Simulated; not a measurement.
# CuGe2: one candidate structure, part 3 of 3

Aim: relax CuGe2 from this start, AlB2 type (P6/mmm, No. 191), and see where it ends.

DFT PBE, scalar-relativistic, plane waves, PAW. The steps go on from the part before.

## 5. Relaxing cell and atoms (candidate A)

input.yaml

```yaml
crystal:
  lattice:
    - [4.639595557, 0.0, 0.0]
    - [-2.3197977785, 4.0180076156, 0.0]
    - [0.0, 0.0, 2.7016884929]
  atoms:
    - { symbol: Cu, position: [0.0, 0.0, 0.0] }
    - { symbol: Ge, position: [0.3333333333, 0.6666666667, 0.5] }
    - { symbol: Ge, position: [0.6666666667, 0.3333333333, 0.5] }
basis:
  ecutwfc: 420
kpoints:
  mp_grid: { grid: [12, 12, 16] }
hamiltonian:
  xc: pbe
scf:
  occupations: { method: gaussian, width: 0.1 }
output:
  forces: true
  stress: true
  eigenvalues: true
relax:
  adjacent_minimum: "off"
  f_tol: 0.01
  max_steps: 80
  cell: { stress_tol: 0.05 }
```

Log:

```text
Warning: RAYON_NUM_THREADS=1 ignored (pool sized by the plan → 1); use --threads N
Engine: dft, x86_64-unknown-linux-gnu
Pseudopotentials: kind: paw
Pseudopotential: Cu, paw, valence charge 19, recommended cutoff 420 eV (normal), Cu.paw
Pseudopotential: Ge, paw, valence charge 14, recommended cutoff 420 eV (normal), Ge.paw
Functional definition: PBE
  parameter kappa = 0.804
  parameter beta = 0.06672455060314922
  exchange = pbe_x(kappa = kappa, mu = beta*pi^2/3)
  correlation = pbe_c(beta = beta)
Crystal: 3 atoms, lattice volume = 50.365 Å³
Basis set: ecut = 420 eV, 975 PW (Γ), exchange–correlation on 64×64×40 points (8 copies of the dense FFT grid, shifted against one another)
Bands: 29, of which v1, the nominal top of the filled ones, is band 24 counted from 1 (23 counted from 0)
Symmetry: 24 space group operations
Space group: P6/mmm (ITA 191), of the structure as read, at distance tolerance 3.7e-5 Å
k-points: 171 of 2304
Non-local potential: Cu, projectors of the file, l = 0: 3, l = 1: 2, l = 2: 3, l = 3: 1
Non-local potential: Ge, projectors of the file, l = 0: 2, l = 1: 2, l = 2: 3, l = 3: 1
PAW form: soft (Blöchl's): semilocal exchange-correlation on the pseudo side does not see the compensation charge
PAW one-centre angular grid: Cu, 590 points (default); XC on 64 Gauss nodes
PAW one-centre angular grid: Ge, 590 points (default); XC on 64 Gauss nodes
Initial density: superposition of atomic densities (neutral atoms: chi_scale 0, normalization atom), corrected by the library's trained network
Initial wavefunctions: pseudopotential atomic-orbital guess
Functional: x = pbe(κ = 0.804, μ = 0.2195149727645171), c = pbe(β = 0.06672455060314922)
SCF iter   1: F=—  HF=-15214.099233 eV  |F-HF|=—  |Δ(HF+E_count)|=         —  Δρ=1.67e-3  dr2=8.93e-4  ethr=1.77e-3  ⟨swp⟩=5.1  Hψ=17574  notcnv=0
preconditioner: auto → none  [metal: Δε(μ)=0.006 eV  Ē_g=19.028 eV  σ=0.100 eV  W_gap=0.03  n_scr=8 (ndim 8)  ℏωp=32.7 eV  f_vac=0.000  D(μ)=0.91/eV (n_scr^D=6)  sad-step TF]
SCF iter   2: F=—  HF=-15214.099490 eV  |F-HF|=—  |Δ(HF+E_count)|=   2.57e-4  Δρ=9.95e-4  dr2=3.37e-4  ethr=1.90e-6  ⟨swp⟩=2.5  Hψ=9360  notcnv=0
SCF iter   3: F=—  HF=-15214.099552 eV  |F-HF|=—  |Δ(HF+E_count)|=   6.18e-5  Δρ=4.34e-4  dr2=5.43e-5  ethr=7.18e-7  ⟨swp⟩=2.0  Hψ=6428  notcnv=0
SCF iter   4: F=—  HF=-15214.099555 eV  |F-HF|=—  |Δ(HF+E_count)|=   2.89e-6  Δρ=6.68e-5  dr2=1.58e-6  ethr=1.15e-7  ⟨swp⟩=2.0  Hψ=8609  notcnv=0
SCF iter   5: F=—  HF=-15214.099555 eV  |F-HF|=—  |Δ(HF+E_count)|=   2.12e-7  Δρ=2.21e-5  dr2=1.16e-7  ethr=3.36e-9  ⟨swp⟩=2.0  Hψ=8086  notcnv=0
SCF iter   6: F=-15214.099555 eV  HF=-15214.099555 eV  |F-HF|=1.95e-8  |Δ(HF+E_count)|=   1.57e-8  Δρ=6.56e-6  dr2=1.27e-8  ethr=2.13e-10  ⟨swp⟩=6.4  Hψ=19706  notcnv=0
SCF 1 converged in 6 iterations: F = -15214.099555 eV  dr2 = 1.27e-8
relax step   1: F+E_penalty+E_count = -15214.09955473 eV  Δ(F+E_penalty+E_count) = +0.000e0 eV  max|allowed force component| = 2.961e-16 eV/Å  Δτ_max = 0.0000 Å  P = +0.046 GPa  Ω = 50.365 Å³  (6 SCF iters, dr2 threshold 1.00e-7 eV, accepted)
Crystal: 3 atoms, lattice volume = 50.410 Å³
Initial density: handed on by an earlier stage of this run
Initial wavefunctions: those handed on with the density
iter 1 solved again at ethr=3.74e-8 eV; its pass at ethr=3.10e-3 eV (dr2=1.76e-5 eV) is discarded
SCF iter   1: F=—  HF=-15214.099564 eV  |F-HF|=—  |Δ(HF+E_count)|=         —  Δρ=1.85e-4  dr2=1.76e-5  ethr=3.74e-8  ⟨swp⟩=2.0  Hψ=22454  notcnv=0
preconditioner: auto → none  [metal: Δε(μ)=0.019 eV  Ē_g=19.030 eV  σ=0.100 eV  W_gap=0.11  n_scr=8 (ndim 8)  ℏωp=32.7 eV  f_vac=0.000  D(μ)=0.92/eV (n_scr^D=6)]
SCF iter   2: F=—  HF=-15214.099582 eV  |F-HF|=—  |Δ(HF+E_count)|=   1.77e-5  Δρ=3.35e-5  dr2=8.84e-7  ethr=3.74e-8  ⟨swp⟩=2.0  Hψ=5811  notcnv=0
SCF iter   3: F=—  HF=-15214.099582 eV  |F-HF|=—  |Δ(HF+E_count)|=   2.76e-7  Δρ=2.52e-5  dr2=2.06e-7  ethr=1.88e-9  ⟨swp⟩=2.0  Hψ=8983  notcnv=0
iter 4 did not close the SCF: its close was put off for the readings that it lacked (scf_convergence_deferred on its scf_iter line)
SCF iter   4: F=-15214.099582 eV  HF=-15214.099582 eV  |F-HF|=1.41e-9  |Δ(HF+E_count)|=   4.07e-8  Δρ=3.28e-6  dr2=1.75e-9  ethr=4.38e-10  ⟨swp⟩=2.0  Hψ=6061  notcnv=0
iter 5 did not close the SCF: its close was put off for the readings that it lacked (scf_convergence_deferred on its scf_iter line)
SCF iter   5: F=-15214.099582 eV  HF=-15214.099582 eV  |F-HF|=1.67e-10  |Δ(HF+E_count)|=   1.70e-9  Δρ=6.54e-7  dr2=1.15e-10  ethr=3.72e-12  ⟨swp⟩=2.0  Hψ=8285  notcnv=0
SCF iter   6: F=-15214.099582 eV  HF=-15214.099582 eV  |F-HF|=1.27e-11  |Δ(HF+E_count)|=  3.64e-11  Δρ=1.91e-7  dr2=1.06e-11  ethr=1.00e-12  ⟨swp⟩=1.0  Hψ=12398  notcnv=0
SCF 2 converged in 6 iterations: F = -15214.099582 eV  dr2 = 1.06e-11
relax step   2: F+E_penalty+E_count = -15214.09958172 eV  Δ(F+E_penalty+E_count) = -2.699e-5 eV  max|allowed force component| = 1.480e-16 eV/Å  Δτ_max = 0.0000 Å  P = -0.024 GPa  Ω = 50.410 Å³  energy of the carried Pulay correction = -1.473e-5 eV  (6 SCF iters, dr2 threshold 3.69e-8 eV, accepted)
Crystal: 3 atoms, lattice volume = 50.393 Å³
iter 1 solved again at ethr=4.63e-9 eV; its pass at ethr=3.10e-3 eV (dr2=2.18e-6 eV) is discarded
SCF iter   1: F=—  HF=-15214.099570 eV  |F-HF|=—  |Δ(HF+E_count)|=         —  Δρ=7.29e-5  dr2=2.17e-6  ethr=4.63e-9  ⟨swp⟩=2.0  Hψ=22435  notcnv=0
preconditioner: auto → none  [metal: Δε(μ)=0.023 eV  Ē_g=19.031 eV  σ=0.100 eV  W_gap=0.13  n_scr=8 (ndim 8)  ℏωp=32.7 eV  f_vac=0.000  D(μ)=0.93/eV (n_scr^D=6)]
SCF iter   2: F=—  HF=-15214.099590 eV  |F-HF|=—  |Δ(HF+E_count)|=   2.01e-5  Δρ=1.19e-5  dr2=7.71e-8  ethr=4.62e-9  ⟨swp⟩=2.0  Hψ=5936  notcnv=0
SCF iter   3: F=—  HF=-15214.099590 eV  |F-HF|=—  |Δ(HF+E_count)|=   2.68e-8  Δρ=9.09e-6  dr2=2.84e-8  ethr=1.64e-10  ⟨swp⟩=2.0  Hψ=8987  notcnv=0
iter 4 did not close the SCF: its close was put off for the readings that it lacked (scf_convergence_deferred on its scf_iter line)
SCF iter   4: F=-15214.099590 eV  HF=-15214.099590 eV  |F-HF|=1.58e-10  |Δ(HF+E_count)|=   3.54e-9  Δρ=1.33e-6  dr2=3.73e-10  ethr=6.04e-11  ⟨swp⟩=2.0  Hψ=5928  notcnv=0
iter 5 did not close the SCF: its close was put off for the readings that it lacked (scf_convergence_deferred on its scf_iter line)
SCF iter   5: F=-15214.099590 eV  HF=-15214.099590 eV  |F-HF|=5.46e-12  |Δ(HF+E_count)|=  2.13e-10  Δρ=2.35e-7  dr2=1.33e-11  ethr=1.00e-12  ⟨swp⟩=2.5  Hψ=8113  notcnv=0
SCF iter   6: F=-15214.099590 eV  HF=-15214.099590 eV  |F-HF|=1.82e-12  |Δ(HF+E_count)|=  1.82e-12  Δρ=7.44e-8  dr2=1.48e-12  ethr=1.00e-12  ⟨swp⟩=1.9  Hψ=11312  notcnv=0
SCF 3 converged in 6 iterations: F = -15214.099590 eV  dr2 = 1.48e-12
relax step   3: F+E_penalty+E_count = -15214.09959022 eV  Δ(F+E_penalty+E_count) = -8.501e-6 eV  max|allowed force component| = 1.480e-16 eV/Å  Δτ_max = 0.0000 Å  P = +0.003 GPa  Ω = 50.393 Å³  energy of the carried Pulay correction = -9.016e-6 eV  (6 SCF iters, dr2 threshold 7.53e-9 eV, accepted)
Initial wavefunctions: pseudopotential atomic-orbital guess (no wavefunctions were taken with the density)
iter 1 solved again at ethr=6.51e-9 eV; its pass at ethr=3.10e-3 eV (dr2=3.06e-6 eV) is discarded
SCF iter   1: F=—  HF=-15214.099583 eV  |F-HF|=—  |Δ(HF+E_count)|=         —  Δρ=1.84e-6  dr2=2.70e-10  ethr=6.51e-9  ⟨swp⟩=3.1  Hψ=31771  notcnv=0
SCF iter   2: F=—  HF=-15214.099604 eV  |F-HF|=—  |Δ(HF+E_count)|=   2.04e-5  Δρ=9.40e-7  dr2=1.40e-10  ethr=1.00e-12  ⟨swp⟩=2.9  Hψ=10408  notcnv=0
iter 3 did not close the SCF: its close was put off for the readings that it lacked (scf_convergence_deferred on its scf_iter line)
SCF iter   3: F=-15214.099604 eV  HF=-15214.099604 eV  |F-HF|=3.27e-11  |Δ(HF+E_count)|=  1.67e-10  Δρ=3.71e-7  dr2=2.73e-11  ethr=1.00e-12  ⟨swp⟩=2.2  Hψ=5801  notcnv=0
iter 4 did not close the SCF: its close was put off for the readings that it lacked (scf_convergence_deferred on its scf_iter line)
SCF iter   4: F=-15214.099604 eV  HF=-15214.099604 eV  |F-HF|=5.46e-12  |Δ(HF+E_count)|=  5.46e-12  Δρ=9.10e-8  dr2=1.86e-12  ethr=1.00e-12  ⟨swp⟩=1.0  Hψ=4959  notcnv=0
iter 5 did not close the SCF: its close was put off for the readings that it lacked (scf_convergence_deferred on its scf_iter line)
SCF iter   5: F=-15214.099604 eV  HF=-15214.099604 eV  |F-HF|=1.82e-12  |Δ(HF+E_count)|=  5.46e-12  Δρ=3.19e-8  dr2=2.13e-13  ethr=1.00e-12  ⟨swp⟩=1.0  Hψ=4959  notcnv=0
iter 6 did not close the SCF: its close was put off for the readings that it lacked (scf_convergence_deferred on its scf_iter line)
SCF iter   6: F=-15214.099604 eV  HF=-15214.099604 eV  |F-HF|=3.64e-12  |Δ(HF+E_count)|=  7.28e-12  Δρ=1.18e-8  dr2=3.07e-14  ethr=1.00e-12  ⟨swp⟩=1.0  Hψ=4959  notcnv=0
SCF iter   7: F=-15214.099604 eV  HF=-15214.099604 eV  |F-HF|=1.82e-12  |Δ(HF+E_count)|=  5.46e-12  Δρ=3.05e-9  dr2=2.87e-15  ethr=1.00e-12  ⟨swp⟩=2.4  Hψ=14797  notcnv=0
SCF 4 converged in 7 iterations: F = -15214.099604 eV  dr2 = 2.87e-15
relax step   4: F+E_penalty+E_count = -15214.09960354 eV  Δ(F+E_penalty+E_count) = -1.332e-5 eV  max|allowed force component| = 7.401e-17 eV/Å  Δτ_max = 0.0000 Å  P = +0.003 GPa  Ω = 50.393 Å³  stress off target by 5.28e-3 GPa  SCF on the basis re-selected at this cell (its energy is not comparable with the rows above)  (7 SCF iters)
basis re-selected at this cell: Δ(F+E_penalty+E_count) = -1.332e-5 eV, ΔP = -0.000 GPa vs the last step (what re-selecting the basis moved, of the pressure what is left beyond the Pulay correction that the steps carried, after the strain that the cell walked since its last selection, with what the two solves' SCF thresholds leave and, on support functions, any second-order correction that the steps lacked; it is no measure of the basis error at this ecutwfc). This SCF's stress stands 5.28e-3 GPa from its target on what of the cell is left free (relax.cell.stress_tol is 5.00e-2 GPa) and its largest allowed force component is 7.40e-17 eV/Å (relax.f_tol is 1.00e-2 eV/Å): within both
SCF converged after 7 iterations
Free energy (F): -15214.099604 eV
Harris-Foulkes:  -15214.099604 eV  (|F-HF|=1.82e-12)
Internal energy: -15214.094973 eV  (E = F + TS)
E sigma→0 (E₀):  -15214.097288 eV
Entropy (-TS):   -0.004630 eV (-1.543 meV/atom)
Fermi energy:    12.183019 eV
--- Per-component energies (eV) ---
  E_band       = -636.265429
  E_kinetic    = 520.977753
  E_local      = -8906.968245  (includes V_loc(G=0)·N_el)
  E_nonlocal   = 1230.553382
  E_hartree    = 3922.140270
  E_xc         = -239.329284
  E_vxc        = -242.779744  (∫ρ·V_xc dr)
  E_paw        = -5705.121326  (= ΣΔE_a)
  E_vpaw       = -1082.330189  (= ΣTr[D̂ρ^β])
  E_aug_tail   = 0.001077  (compensation charges beyond the density's cutoff)
  E_ewald      = -6036.348600
  E_smearing   = -0.004630  (= −TS)
  E_closure    = 0.000000  (closes the sum)
  Σ components = -15214.099604   (vs F -15214.099604, Δ=0.00e0)
--- Forces (eV/Å), atoms counted from 1 ---
  atom   1  Cu    -0.00000000     0.00000000     0.00000000
  atom   2  Ge    -0.00000000     0.00000000     0.00000000
  atom   3  Ge    -0.00000000    -0.00000000     0.00000000
  max |Σ_I F_I| component: 1.11e-16 eV/Å
--- Stress (GPa, compression-positive) ---
        0.001412       0.000000       0.000000
        0.000000       0.001412       0.000000
        0.000000       0.000000       0.005284
  P = ⅓ Tr σ = 0.0027 GPa (0.027 kbar)
--- Band table (eV; the first three rows and the last of 171) ---
  k-point 0: bands = ["-100.1492", "-57.5397", "-57.5397", "-57.5310", "-12.5619", "-12.4760", "-12.4526", "-12.4526", "-12.3866", "-12.3866", "-12.3806", "-12.3806", "-12.3338", "-12.3338", "-0.5829", "6.1234", "7.9147", "7.9147", "8.7324", "10.0516", "10.0516", "11.0329", "11.0329", "11.2636", "11.2636", "12.5564", "18.8642", "22.9791", "23.8656"]
  k-point 1: bands = ["-100.1491", "-57.5396", "-57.5396", "-57.5321", "-12.5542", "-12.4674", "-12.4522", "-12.4522", "-12.3862", "-12.3862", "-12.3840", "-12.3840", "-12.3365", "-12.3365", "-0.5042", "6.1993", "7.9735", "7.9735", "8.7867", "9.9579", "9.9579", "11.0466", "11.0466", "11.4265", "11.4265", "12.5936", "17.7557", "23.0730", "24.2171"]
  k-point 2: bands = ["-100.1489", "-57.5393", "-57.5393", "-57.5353", "-12.5322", "-12.4513", "-12.4513", "-12.4432", "-12.3937", "-12.3937", "-12.3853", "-12.3853", "-12.3440", "-12.3440", "-0.2682", "6.4274", "8.1444", "8.1444", "8.9374", "9.7606", "9.7606", "11.0896", "11.0896", "11.8331", "11.8331", "12.7027", "15.8236", "21.3824", "25.3739"]
  k-point 170: bands = ["-100.1472", "-57.5604", "-57.5373", "-57.5373", "-12.5028", "-12.4807", "-12.4381", "-12.4381", "-12.4322", "-12.4322", "-12.3951", "-12.3127", "-12.2808", "-12.2808", "5.4744", "5.4744", "8.1812", "8.1812", "9.2339", "9.7171", "9.7171", "9.8071", "10.0327", "10.0327", "13.2496", "16.7969", "16.7969", "17.0165", "19.2577"]
--- Relaxed structure (3 steps of the walk, 3 accepted, 1 SCFs on fresh bases) ---
  F+E_penalty+E_count = -15214.09960354 eV   max|allowed force component| = 7.401e-17 eV/Å   (the final SCF, on the basis selected at the relaxed cell)
  cell:  # Å, volume = 50.3929 Å³
    - [4.643108274925388, 0.0, 0.0]
    - [-2.321554137462694, 4.021049718607128, 0.0]
    - [0.0, 0.0, 2.699110973629309]
  atoms:
    - { symbol: Cu, position: [1.2629038745145955e-34, -4.260663224448543e-35, 0.0] }
    - { symbol: Ge, position: [0.3333333333333333, 0.6666666666666666, 0.5] }
    - { symbol: Ge, position: [0.6666666666666666, 0.3333333333333333, 0.5] }
```

Wall time 43 s (1 thread of an x86-64 CPU, shared host); peak memory 0.54 GiB.

Relaxation path:

| step | E - E(step 1) (eV/cell) | largest force component (eV/Å) | pressure (GPa) | volume (Å³) |
| --- | --- | --- | --- | --- |
| 1 | 0.0000 | 0.0000 | 0.05 | 50.36 |
| 2 | 0.0000 | 0.0000 | -0.02 | 50.41 |
| 3 | 0.0000 | 0.0000 | 0.00 | 50.39 |
| 4 | 0.0000 | 0.0000 | 0.00 | 50.39 |

Step 1 is the start. Step 4 repeats the geometry before it on a plane-wave basis chosen anew for that cell, so its energy need not be comparable with the rows above.

|  | before | after | change |
| --- | --- | --- | --- |
| a (Å) | 4.640 | 4.643 | +0.1 % |
| b (Å) | 4.640 | 4.643 | +0.1 % |
| c (Å) | 2.702 | 2.699 | -0.1 % |
| volume (Å³/atom) | 16.79 | 16.80 | +0.1 % |
| shortest distance (Å) | 2.679 | 2.681 | +0.1 % |
| space group (0.01 Å) | P6/mmm | P6/mmm | same |

Forces and stress were held to the start's 24 operations: a distortion of lower symmetry was not tested.

## 6. What came out

What follows sums up all 3 parts.

Formation energies count from the elements, computed with the same settings in runs not shown here.

Rows marked E are candidates relaxed earlier by the same steps.

```
candidate                         start  space group at the end  atoms  volume (Å³/atom)  energy above the lowest (meV/atom)  gap on the mesh (eV)  formation energy (eV/atom)
       E1  Th2Ag type (I4/mcm, No. 140)                  I4/mcm      6             16.49                                 0.0                  0.00                      +0.153
        A   AlB2 type (P6/mmm, No. 191)                  P6/mmm      3             16.80                               194.0                  0.00                      +0.347
```

**Reading.** The lowest is E1, in I4/mcm; A follows 194 meV/atom higher. Other structures, not tried here, may lie lower. The lowest formation energy here, +0.15 eV/atom, is positive, so the elements lie lower than the structures tried; another structure of the compound can lie lower.
